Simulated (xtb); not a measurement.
# C3H6BGa (SMILES BC1C=[C]1[GaH2]): GFN0-xTB

Aim: the electronic atomisation energy of C3H6BGa at GFN0-xTB, from 5 runs. 

The calculation is run with xtb 6.7.1.

10 further runs of the same task are left out: 10 set aside as unsound or not needed.

## Step 1: The system as given

The species is C3H6BGa (11 atoms), meant as a singlet with charge 0. As SMILES, `BC1C=[C]1[GaH2]`. Geometry: a GFN2-xTB relaxation, a rough one for these elements and not checked as a minimum.

Bond lengths: B1–C2 1.526 Å, C2–C3 1.515 Å, C2–C4 1.590 Å, C3–C4 1.297 Å, C4–Ga5 1.966 Å, B1–H6 1.170 Å, B1–H7 1.174 Å, C2–H8 1.091 Å, C3–H9 1.064 Å, Ga5–H10 1.566 Å, Ga5–H11 1.572 Å. Some angles: B1–C2–C3 121.7°, B1–C2–C4 118.6°, C3–C2–C4 49.3°, C2–C3–C4 68.3°, C2–C4–C3 62.3°, C2–C4–Ga5 136.4°, C3–C4–Ga5 159.1°, B1–C2–H8 119.5°, C3–C2–H8 113.8°, C4–C2–H8 114.7°.

## Step 2: Energy and gradient at GFN0-xTB

File .CHRG:

```
0
```

File .UHF:

```
0
```

File input.xyz:

```xyz
11

B     -0.10796000     1.31356000     1.34871000
C      0.12674000    -0.17084000     1.08156000
C     -0.96781000    -1.06276000     0.53109000
C     -0.11626000    -0.72680000    -0.38818000
Ga     0.60294000    -0.36939000    -2.18264000
H      0.49139000     1.87078000     2.18424000
H     -0.88725000     1.89172000     0.68724000
H      0.88657000    -0.70661000     1.65228000
H     -1.81614000    -1.60460000     0.87541000
H      1.95355000     0.41068000    -2.32113000
H     -0.16576000    -0.84575000    -3.46858000
```

Started as:

```bash
$ xtb input.xyz --gfn 0 --grad | tee run.log
```

The program printed:

```text
* xtb version 6.7.1
[...]
          :  # basis functions                  38          :
[...]
          :  # electrons                        24          :
[...]
 Zeroth order Hamiltonian       ...        0 min,  0.000 sec ( 10.953%)
[...]
         ::                     SUMMARY                     ::
         :::::::::::::::::::::::::::::::::::::::::::::::::::::
         :: total energy             -12.159446627342 Eh    ::
         :: gradient norm              0.019385694960 Eh/a0 ::
         :: HOMO-LUMO gap              4.057613848245 eV    ::
         ::.................................................::
         :: H0 energy                -12.293882338356 Eh    ::
         :: repulsion energy           0.181899194438 Eh    ::
         :: electrostat energy        -0.032961818284 Eh    ::
         :: -> Gsolv                   0.000000000000 Eh    ::
         ::    -> Gsasa                0.000000000000 Eh    ::
         ::    -> Gshift               0.000000000000 Eh    ::
         :: dispersion energy         -0.002805581813 Eh    ::
         :: short-range corr.         -0.011696083327 Eh    ::
         :: add. restraining           0.000000000000 Eh    ::
         :: total charge              -0.000000000000 e     ::
         :::::::::::::::::::::::::::::::::::::::::::::::::::::
[...]
        12        2.0000           -0.4215430             -11.4708 (HOMO)
        13                         -0.2724284              -7.4132 (LUMO)
[...]
          | TOTAL ENERGY              -12.159446627342 Eh   |
          | GRADIENT NORM               0.019385694960 Eh/α |
          | HOMO-LUMO GAP               4.057613848245 eV   |
           -------------------------------------------------
[...]
```

Standard error:

```text
normal termination of xtb
```

It took 0.043 s on 1 thread of Intel Xeon Platinum 8488C (Sapphire Rapids), shared host.

## Step 3: The B atom: a single-point energy at GFN0-xTB

.CHRG is that of step 2.

File .UHF:

```
1
```

File start.xyz:

```xyz
1
start
B      0.00000000     0.00000000     0.00000000
```

Run the same way, it converges to -1.11287 Eh (log not shown).

## Step 4: The C atom: the energy at GFN0-xTB

File in.coord:

```
$coord angs
     0.0000000     0.0000000     0.0000000  C
$end
```

Run the same way, it converges to -1.87986 Eh (log not shown).

## Step 5: The Ga atom: the energy at GFN0-xTB

File xcontrol:

```
$chrg 0
$spin 1
$end
```

File geom.xyz:

```xyz
1

Ga     0.000000     0.000000     0.000000
```

Run the same way, it converges to -0.99732 Eh (log not shown).

## Step 6: The H atom: a single-point energy at GFN0-xTB

.CHRG is that of step 3.

.UHF is that of step 3.

File mol.coord:

```
$coord
      0.000000000000      0.000000000000      0.000000000000  h
$end
```

Run the same way, it converges to -0.43814 Eh (log not shown).

## Step 7: What came out

Level: GFN0-xTB.

```
                                quantity         value
                  molecule: total energy  -12.15945 Eh
                 molecule: dipole moment        1.88 D
                   molecule: HOMO energy     -11.47 eV
                   molecule: LUMO energy      -7.41 eV
                 molecule: HOMO–LUMO gap       4.06 eV
             molecule: dispersion energy  -7.37 kJ/mol
      molecule: largest force on an atom    0.641 eV/Å
molecule: mean polarisability (D4 model)    87.1 bohr³
                    B atom: total energy   -1.11287 Eh
                   B atom: dipole moment        0.00 D
     B atom: HOMO energy (partly filled)      -7.18 eV
                     B atom: LUMO energy      -7.18 eV
  B atom: mean polarisability (D4 model)    22.1 bohr³
                    C atom: total energy   -1.87986 Eh
                   C atom: dipole moment        0.00 D
     C atom: HOMO energy (partly filled)      -9.80 eV
                     C atom: LUMO energy      -9.80 eV
  C atom: mean polarisability (D4 model)    12.3 bohr³
                   Ga atom: total energy   -0.99732 Eh
                  Ga atom: dipole moment        0.00 D
    Ga atom: HOMO energy (partly filled)      -4.64 eV
                    Ga atom: LUMO energy      -4.64 eV
 Ga atom: mean polarisability (D4 model)    56.3 bohr³
                    H atom: total energy   -0.43814 Eh
                   H atom: dipole moment        0.00 D
     H atom: HOMO energy (partly filled)     -11.92 eV
           electronic atomisation energy     48.459 eV
```

The method runs without spin polarisation, so open shells lack the exchange term that lowers high spin: such energies come out too high. The largest force (molecule) is 0.64 eV/Å: the shape isn't a stationary point for this species at this level. Taking the molecule apart into free atoms costs 48.46 eV (1117 kcal/mol), before zero-point energy and without spin-orbit coupling. Tight-binding and semi-empirical models aren't fitted to free atoms, so this value can be far from the true one.
